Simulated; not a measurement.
# NaNbN: a trial structure relaxed, part 3 of 4

Aim: relax NaNbN from this start, KZnP type (P6_3/mmc, No. 194), and see where it ends.

DFT PBE, scalar-relativistic, plane waves, PAW.

### 4 Rough relaxation on the coarse mesh

Contents of input.yaml:

```yaml
crystal:
  lattice:
    - [4.0925596313, 0.0, 0.0]
    - [-2.0462798156, 3.5442606072, 0.0]
    - [0.0, 0.0, 5.2245392389]
  atoms:
    - { symbol: Na, position: [0.3333333333, 0.6666666667, 0.75] }
    - { symbol: Na, position: [0.6666666667, 0.3333333333, 0.25] }
    - { symbol: Nb, position: [0.0, 0.0, 0.0] }
    - { symbol: Nb, position: [0.0, 0.0, 0.5] }
    - { symbol: "N", position: [0.3333333333, 0.6666666667, 0.25] }
    - { symbol: "N", position: [0.6666666667, 0.3333333333, 0.75] }
basis:
  ecutwfc: 420
kpoints:
  mp_grid: { grid: [6, 6, 4] }
hamiltonian:
  xc: pbe
scf:
  occupations: { method: gaussian, width: 0.1 }
  lower_state_search: "off"
output:
  forces: true
  stress: true
  eigenvalues: true
relax:
  adjacent_minimum: "off"
  f_tol: 0.04
  max_steps: 70
  cell: { stress_tol: 0.4 }
```

Run with:

```sh
> dft run input.yaml --threads 1 --pin off --max-ram 2560MiB --backend cpu --events-out ev --progress --plain --runs-dir out
```

The program printed:

```text
Warning: RAYON_NUM_THREADS=1 ignored (pool sized by the plan → 1); use --threads N
Engine: dft, aarch64-unknown-linux-gnu
Pseudopotentials: kind: paw
Pseudopotential: Na, paw, valence charge 9, recommended cutoff 420 eV (normal), Na.paw
Pseudopotential: Nb, paw, valence charge 13, recommended cutoff 420 eV (normal), Nb.paw
Pseudopotential: N, paw, valence charge 5, recommended cutoff 420 eV (normal), N.paw
Functional definition: PBE
  parameter kappa = 0.804
  parameter beta = 0.06672455060314922
  exchange = pbe_x(kappa = kappa, mu = beta*pi^2/3)
  correlation = pbe_c(beta = beta)
Crystal: 6 atoms, lattice volume = 75.782 Å³
Basis set: ecut = 420 eV, 1433 PW (Γ), exchange–correlation on 60×60×72 points (8 copies of the dense FFT grid, shifted against one another)
Bands: 33, of which v1, the nominal top of the filled ones, is band 27 counted from 1 (26 counted from 0)
Symmetry: 24 space group operations
Space group: P63/mmc (ITA 194), of the structure as read, at distance tolerance 4.2e-5 Å
k-points: 21 of 144
Non-local potential: Na, projectors of the file, l = 0: 3, l = 1: 2, l = 2: 1
Non-local potential: Nb, projectors of the file, l = 0: 3, l = 1: 2, l = 2: 2, l = 3: 1
Non-local potential: N, projectors of the file, l = 0: 2, l = 1: 2, l = 2: 1
PAW form: soft (Blöchl's): semilocal exchange-correlation on the pseudo side does not see the compensation charge
PAW one-centre angular grid: Na, 110 points (default); XC on 64 Gauss nodes
PAW one-centre angular grid: Nb, 590 points (default); XC on 64 Gauss nodes
PAW one-centre angular grid: N, 110 points (default); XC on 64 Gauss nodes
Initial density: superposition of atomic densities (neutral atoms: chi_scale 0, normalization atom), corrected by the library's trained network
Initial wavefunctions: pseudopotential atomic-orbital guess
Functional: x = pbe(κ = 0.804, μ = 0.2195149727645171), c = pbe(β = 0.06672455060314922)
SCF iter   1: F=—  HF=-12838.948073 eV  |F-HF|=—  |Δ(HF+E_count)|=         —  Δρ=1.05e-2  dr2=9.27e-2  ethr=1.77e-3  ⟨swp⟩=5.6  Hψ=2763  notcnv=0
preconditioner: auto → Resta (q_TF=auto, 2.578 Å⁻¹)  ε∞=4.6  [insulator: Δε(μ)=0.141 eV  Ē_g=13.088 eV  σ=0.100 eV  W_gap=0.59  n_scr=22 (ndim 8)  ℏωp=24.9 eV  f_vac=0.000  D(μ)=1.23/eV (n_scr^D=2)  ε∞_Penn≈4.6]
SCF iter   2: F=—  HF=-12838.934423 eV  |F-HF|=—  |Δ(HF+E_count)|=   1.36e-2  Δρ=4.87e-3  dr2=1.57e-2  ethr=1.72e-4  ⟨swp⟩=1.0  Hψ=862  notcnv=0
SCF iter   3: F=—  HF=-12838.931934 eV  |F-HF|=—  |Δ(HF+E_count)|=   2.49e-3  Δρ=9.33e-4  dr2=3.19e-4  ethr=2.91e-5  ⟨swp⟩=2.0  Hψ=865  notcnv=0
SCF iter   4: F=—  HF=-12838.932002 eV  |F-HF|=—  |Δ(HF+E_count)|=   6.82e-5  Δρ=1.64e-4  dr2=1.09e-5  ethr=5.91e-7  ⟨swp⟩=2.0  Hψ=862  notcnv=0
SCF iter   5: F=—  HF=-12838.932312 eV  |F-HF|=—  |Δ(HF+E_count)|=   3.10e-4  Δρ=3.99e-5  dr2=4.01e-7  ethr=2.01e-8  ⟨swp⟩=2.0  Hψ=1207  notcnv=0  defer=1
SCF iter   6: F=-12838.932312 eV  HF=-12838.932312 eV  |F-HF|=2.75e-8  |Δ(HF+E_count)|=   3.08e-7  Δρ=8.90e-6  dr2=2.85e-8  ethr=1.85e-10  ⟨swp⟩=6.6  Hψ=2970  notcnv=0
SCF 1 converged in 6 iterations: F = -12838.932312 eV  dr2 = 2.85e-8
relax step   1: F+E_penalty+E_count = -12838.93231214 eV  Δ(F+E_penalty+E_count) = +0.000e0 eV  max|allowed force component| = 1.561e-17 eV/Å  Δτ_max = 0.0000 Å  P = -1.360 GPa  Ω = 75.782 Å³  (6 SCF iters, dr2 threshold 1.00e-7 eV, accepted)
Crystal: 6 atoms, lattice volume = 74.359 Å³
Basis set: ecut = 420 eV, 1427 PW (Γ), exchange–correlation on 60×60×72 points (8 copies of the dense FFT grid, shifted against one another)
Initial density: handed on by an earlier stage of this run
Initial wavefunctions: those handed on with the density
iter 1 solved again at ethr=4.30e-5 eV; its pass at ethr=3.10e-3 eV (dr2=2.32e-2 eV) is discarded
SCF iter   1: F=—  HF=-12839.105144 eV  |F-HF|=—  |Δ(HF+E_count)|=         —  Δρ=7.79e-3  dr2=2.59e-2  ethr=4.30e-5  ⟨swp⟩=1.9  Hψ=3753  notcnv=0
preconditioner: auto → Resta (q_TF=auto, 2.587 Å⁻¹)  ε∞=4.7  [insulator: Δε(μ)=0.250 eV  Ē_g=13.096 eV  σ=0.100 eV  W_gap=0.85  n_scr=22 (ndim 8)  ℏωp=25.1 eV  f_vac=0.000  D(μ)=0.71/eV (n_scr^D=2)  ε∞_Penn≈4.7]
SCF iter   2: F=—  HF=-12839.100178 eV  |F-HF|=—  |Δ(HF+E_count)|=   4.97e-3  Δρ=3.85e-3  dr2=6.81e-3  ethr=4.30e-5  ⟨swp⟩=1.2  Hψ=697  notcnv=0
SCF iter   3: F=—  HF=-12839.098901 eV  |F-HF|=—  |Δ(HF+E_count)|=   1.28e-3  Δρ=4.66e-4  dr2=1.21e-4  ethr=1.26e-5  ⟨swp⟩=2.3  Hψ=1074  notcnv=0
SCF iter   4: F=—  HF=-12839.099304 eV  |F-HF|=—  |Δ(HF+E_count)|=   4.03e-4  Δρ=1.22e-4  dr2=6.36e-6  ethr=2.24e-7  ⟨swp⟩=2.0  Hψ=981  notcnv=0
iter 5 did not close the SCF: its close was put off for the readings that it lacked (scf_convergence_deferred on its scf_iter line)
SCF iter   5: F=-12839.099307 eV  HF=-12839.099307 eV  |F-HF|=4.03e-8  |Δ(HF+E_count)|=   2.40e-6  Δρ=2.11e-5  dr2=2.39e-7  ethr=1.18e-8  ⟨swp⟩=2.3  Hψ=959  notcnv=0
SCF iter   6: F=-12839.099307 eV  HF=-12839.099307 eV  |F-HF|=2.05e-9  |Δ(HF+E_count)|=   9.00e-8  Δρ=3.55e-6  dr2=6.51e-9  ethr=4.42e-10  ⟨swp⟩=2.0  Hψ=2265  notcnv=0
SCF 2 converged in 6 iterations: F = -12839.099307 eV  dr2 = 6.51e-9
relax step   2: F+E_penalty+E_count = -12839.09930689 eV  Δ(F+E_penalty+E_count) = -1.670e-1 eV  max|allowed force component| = 2.776e-17 eV/Å  Δτ_max = 0.0000 Å  P = +1.644 GPa  Ω = 74.359 Å³  energy of the carried Pulay correction = +2.215e-3 eV  (6 SCF iters, dr2 threshold 6.00e-7 eV, accepted)
Crystal: 6 atoms, lattice volume = 75.666 Å³
Basis set: ecut = 420 eV, 1463 PW (Γ), exchange–correlation on 60×60×72 points (8 copies of the dense FFT grid, shifted against one another)
iter 1 solved again at ethr=5.14e-6 eV; its pass at ethr=3.10e-3 eV (dr2=2.78e-3 eV) is discarded
SCF iter   1: F=—  HF=-12839.108243 eV  |F-HF|=—  |Δ(HF+E_count)|=         —  Δρ=2.37e-3  dr2=2.75e-3  ethr=5.14e-6  ⟨swp⟩=2.0  Hψ=3560  notcnv=0
preconditioner: auto → Resta (q_TF=auto, 2.579 Å⁻¹)  ε∞=4.7  [insulator: Δε(μ)=0.205 eV  Ē_g=13.019 eV  σ=0.100 eV  W_gap=0.84  n_scr=22 (ndim 8)  ℏωp=24.9 eV  f_vac=0.000  D(μ)=0.84/eV (n_scr^D=2)  ε∞_Penn≈4.7]
SCF iter   2: F=—  HF=-12839.107821 eV  |F-HF|=—  |Δ(HF+E_count)|=   4.23e-4  Δρ=1.15e-3  dr2=6.00e-4  ethr=5.10e-6  ⟨swp⟩=1.8  Hψ=761  notcnv=0
SCF iter   3: F=—  HF=-12839.108136 eV  |F-HF|=—  |Δ(HF+E_count)|=   3.15e-4  Δρ=1.68e-4  dr2=2.05e-5  ethr=1.11e-6  ⟨swp⟩=2.3  Hψ=986  notcnv=0
SCF iter   4: F=—  HF=-12839.108136 eV  |F-HF|=—  |Δ(HF+E_count)|=   2.98e-7  Δρ=4.10e-5  dr2=9.79e-7  ethr=3.80e-8  ⟨swp⟩=2.1  Hψ=881  notcnv=0
iter 5 did not close the SCF: its close was put off for the readings that it lacked (scf_convergence_deferred on its scf_iter line)
SCF iter   5: F=-12839.108136 eV  HF=-12839.108136 eV  |F-HF|=1.04e-9  |Δ(HF+E_count)|=   8.18e-8  Δρ=7.57e-6  dr2=3.11e-8  ethr=1.81e-9  ⟨swp⟩=2.5  Hψ=1234  notcnv=0
SCF iter   6: F=-12839.108136 eV  HF=-12839.108136 eV  |F-HF|=1.47e-9  |Δ(HF+E_count)|=   6.61e-9  Δρ=1.78e-6  dr2=1.85e-9  ethr=5.75e-11  ⟨swp⟩=1.8  Hψ=2004  notcnv=0
SCF 3 converged in 6 iterations: F = -12839.108136 eV  dr2 = 1.85e-9
relax step   3: F+E_penalty+E_count = -12839.10813601 eV  Δ(F+E_penalty+E_count) = -8.829e-3 eV  max|allowed force component| = 1.850e-17 eV/Å  Δτ_max = 0.0000 Å  P = -0.074 GPa  Ω = 75.666 Å³  energy of the carried Pulay correction = +3.988e-5 eV  (6 SCF iters, dr2 threshold 6.00e-7 eV, accepted)
Initial wavefunctions: pseudopotential atomic-orbital guess (no wavefunctions were taken with the density)
iter 1 solved again at ethr=2.93e-8 eV; its pass at ethr=3.10e-3 eV (dr2=1.58e-5 eV) is discarded
SCF iter   1: F=—  HF=-12839.110046 eV  |F-HF|=—  |Δ(HF+E_count)|=         —  Δρ=4.05e-4  dr2=6.00e-6  ethr=2.93e-8  ⟨swp⟩=3.1  Hψ=4678  notcnv=0
preconditioner: auto → Resta (q_TF=auto, 2.579 Å⁻¹)  ε∞=4.7  [insulator: Δε(μ)=0.198 eV  Ē_g=13.016 eV  σ=0.100 eV  W_gap=0.83  n_scr=22 (ndim 8)  ℏωp=24.9 eV  f_vac=0.000  D(μ)=0.86/eV (n_scr^D=2)  ε∞_Penn≈4.7]
SCF iter   2: F=—  HF=-12839.110767 eV  |F-HF|=—  |Δ(HF+E_count)|=   7.21e-4  Δρ=2.07e-4  dr2=1.48e-6  ethr=1.11e-8  ⟨swp⟩=2.0  Hψ=1201  notcnv=0
SCF iter   3: F=—  HF=-12839.110884 eV  |F-HF|=—  |Δ(HF+E_count)|=   1.16e-4  Δρ=8.59e-6  dr2=9.98e-9  ethr=2.74e-9  ⟨swp⟩=2.0  Hψ=925  notcnv=0
iter 4 did not close the SCF: its close was put off for the readings that it lacked (scf_convergence_deferred on its scf_iter line)
SCF iter   4: F=-12839.110884 eV  HF=-12839.110884 eV  |F-HF|=1.32e-9  |Δ(HF+E_count)|=   8.59e-8  Δρ=1.92e-6  dr2=9.56e-10  ethr=1.85e-11  ⟨swp⟩=2.0  Hψ=1189  notcnv=0
iter 5 did not close the SCF: its close was put off for the readings that it lacked (scf_convergence_deferred on its scf_iter line)
SCF iter   5: F=-12839.110884 eV  HF=-12839.110884 eV  |F-HF|=1.51e-10  |Δ(HF+E_count)|=   1.34e-9  Δρ=5.25e-7  dr2=1.09e-10  ethr=1.77e-12  ⟨swp⟩=2.0  Hψ=1173  notcnv=0
SCF iter   6: F=-12839.110884 eV  HF=-12839.110884 eV  |F-HF|=3.64e-12  |Δ(HF+E_count)|=  1.67e-10  Δρ=7.58e-8  dr2=4.49e-12  ethr=1.00e-12  ⟨swp⟩=2.0  Hψ=1947  notcnv=0
SCF 4 converged in 6 iterations: F = -12839.110884 eV  dr2 = 4.49e-12
relax step   4: F+E_penalty+E_count = -12839.11088376 eV  Δ(F+E_penalty+E_count) = -2.748e-3 eV  max|allowed force component| = 1.581e-17 eV/Å  Δτ_max = 0.0000 Å  P = -0.037 GPa  Ω = 75.666 Å³  stress off target by 2.44e-1 GPa  SCF on the basis re-selected at this cell (its energy is not comparable with the rows above)  (6 SCF iters)
basis re-selected at this cell: Δ(F+E_penalty+E_count) = -2.748e-3 eV, ΔP = +0.037 GPa vs the last step (what re-selecting the basis moved, of the pressure what is left beyond the Pulay correction that the steps carried, after the strain that the cell walked since its last selection, with what the two solves' SCF thresholds leave and, on support functions, any second-order correction that the steps lacked; it is no measure of the basis error at this ecutwfc). This SCF's stress stands 2.44e-1 GPa from its target on what of the cell is left free (relax.cell.stress_tol is 4.00e-1 GPa) and its largest allowed force component is 1.58e-17 eV/Å (relax.f_tol is 4.00e-2 eV/Å): within both
SCF converged after 6 iterations
Free energy (F): -12839.110884 eV
Harris-Foulkes:  -12839.110884 eV  (|F-HF|=3.64e-12)
Internal energy: -12839.106574 eV  (E = F + TS)
E sigma→0 (E₀):  -12839.108729 eV
Entropy (-TS):   -0.004309 eV (-0.718 meV/atom)
Fermi energy:    13.335051 eV
--- Per-component energies (eV) ---
  E_band       = -473.338873
  E_kinetic    = 1285.940914
  E_local      = -3879.588290  (includes V_loc(G=0)·N_el)
  E_nonlocal   = 569.859047
  E_hartree    = 1278.479859
  E_xc         = -547.187879
  E_vxc        = -676.354891  (∫ρ·V_xc dr)
  E_paw        = -6926.734644  (= ΣΔE_a)
  E_vpaw       = -330.155515  (= ΣTr[D̂ρ^β])
  E_aug_tail   = 0.000137  (compensation charges beyond the density's cutoff)
  E_ewald      = -4619.875719
  E_smearing   = -0.004309  (= −TS)
  E_closure    = -0.000000  (closes the sum)
  Σ components = -12839.110884   (vs F -12839.110884, Δ=0.00e0)
--- Forces (eV/Å), atoms counted from 1 ---
  atom   1  Na    -0.00000000     0.00000000     0.00000000
  atom   2  Na     0.00000000    -0.00000000    -0.00000000
  atom   3  Nb    -0.00000000     0.00000000     0.00000000
  atom   4  Nb     0.00000000     0.00000000     0.00000000
  atom   5  N      0.00000000     0.00000000    -0.00000000
  atom   6  N     -0.00000000    -0.00000000     0.00000000
  max |Σ_I F_I| component: 2.31e-18 eV/Å
--- Stress (GPa, compression-positive) ---
       -0.177641       0.000000       0.000000
       -0.000000      -0.177641       0.000000
        0.000000       0.000000       0.244047
  P = ⅓ Tr σ = -0.0371 GPa (-0.371 kbar)
--- Band table (eV; the first three rows and the last of 21) ---
  k-point 0: bands = ["-42.2021", "-41.7311", "-38.4068", "-38.4046", "-19.4672", "-18.3315", "-18.3315", "-17.9373", "-17.9373", "-16.6379", "-10.4286", "-10.4286", "-10.3936", "-10.3673", "-10.3673", "-10.3079", "-0.6902", "0.3614", "8.6981", "8.6981", "8.9912", "9.7836", "11.0586", "11.0586", "11.3290", "11.3290", "12.1356", "13.5668", "13.5668", "13.8383", "16.3925", "16.3925", "17.2835"]
  k-point 1: bands = ["-42.1361", "-41.8033", "-38.4063", "-38.4048", "-19.0941", "-18.2757", "-18.2757", "-17.9970", "-17.9970", "-17.1028", "-10.4193", "-10.4193", "-10.3849", "-10.3760", "-10.3760", "-10.3246", "-0.5182", "0.2280", "8.9873", "8.9873", "9.1854", "10.7190", "10.7190", "10.7374", "11.3239", "11.5198", "11.5198", "13.8309", "13.8309", "14.9683", "16.0243", "16.0243", "16.2225"]
  k-point 2: bands = ["-41.9727", "-41.9727", "-38.4054", "-38.4054", "-18.1433", "-18.1433", "-18.1383", "-18.1383", "-18.1383", "-18.1383", "-10.3973", "-10.3973", "-10.3973", "-10.3973", "-10.3587", "-10.3587", "-0.1265", "-0.1265", "9.7414", "9.7414", "9.7414", "9.7414", "9.8665", "9.8665", "12.8112", "12.8112", "12.8112", "12.8112", "13.9527", "13.9527", "15.7838", "15.7838", "15.7838"]
  k-point 20: bands = ["-41.9696", "-41.9696", "-38.4078", "-38.4078", "-18.1698", "-18.1698", "-18.1499", "-18.1499", "-18.1444", "-18.1444", "-10.4153", "-10.4153", "-10.4002", "-10.4002", "-10.3362", "-10.3362", "0.0736", "0.0736", "9.0127", "9.0127", "9.9516", "9.9516", "10.5018", "10.5018", "13.1347", "13.1347", "13.7709", "13.7709", "13.9637", "13.9637", "14.3932", "14.3932", "15.9456"]
--- Relaxed structure (3 steps of the walk, 3 accepted, 1 SCFs on fresh bases) ---
  F+E_penalty+E_count = -12839.11088376 eV   max|allowed force component| = 1.581e-17 eV/Å   (the final SCF, on the basis selected at the relaxed cell)
  cell:  # Å, volume = 75.6656 Å³
    - [4.201073401735553, -2.9632842474017916e-11, 0.0]
    - [-2.1005367008421136, 3.6382362890809143, 0.0]
    - [0.0, 0.0, 4.950483010862569]
  atoms:
    - { symbol: Na, position: [0.3333333333333333, 0.6666666666666667, 0.7500000000000001] }
    - { symbol: Na, position: [0.6666666666666667, 0.33333333333333337, 0.25000000000000006] }
    - { symbol: Nb, position: [2.61860571077228e-34, 5.916956876585089e-34, 0.0] }
    - { symbol: Nb, position: [-4.206097463680706e-34, -5.222620100266557e-34, 0.5000000000000001] }
    - { symbol: N, position: [0.3333333333333333, 0.6666666666666667, 0.25000000000000006] }
    - { symbol: N, position: [0.6666666666666667, 0.33333333333333337, 0.7500000000000001] }
```

Wall time 12 s (1 thread of Arm Neoverse V1, shared host); peak memory 0.36 GiB.

The steps of the relaxation:

| step | energy from step 1 (eV/cell) | largest force component (eV/Å) | pressure (GPa) | volume (Å³) |
| --- | --- | --- | --- | --- |
| 1 | 0.0000 | 0.0000 | -1.36 | 75.78 |
| 2 | -0.1670 | 0.0000 | 1.64 | 74.36 |
| 3 | -0.1758 | 0.0000 | -0.07 | 75.67 |
| 4 | -0.1786 | 0.0000 | -0.04 | 75.67 |

Step 1 is the start. Step 4 repeats the geometry before it on a plane-wave basis chosen anew for that cell, so its energy need not be comparable with the rows above.

|  | before | after | change |
| --- | --- | --- | --- |
| a (Å) | 4.093 | 4.201 | +2.7 % |
| b (Å) | 4.093 | 4.201 | +2.7 % |
| c (Å) | 5.225 | 4.950 | -5.2 % |
| volume (Å³/atom) | 12.63 | 12.61 | -0.2 % |
| shortest distance (Å) | 2.363 | 2.425 | +2.7 % |
| space group (0.01 Å) | P6_3/mmc | P6_3/mmc | same |

Forces and stress were held to the start's 24 operations: a distortion of lower symmetry was not tested.

[end of part 3 of 4]
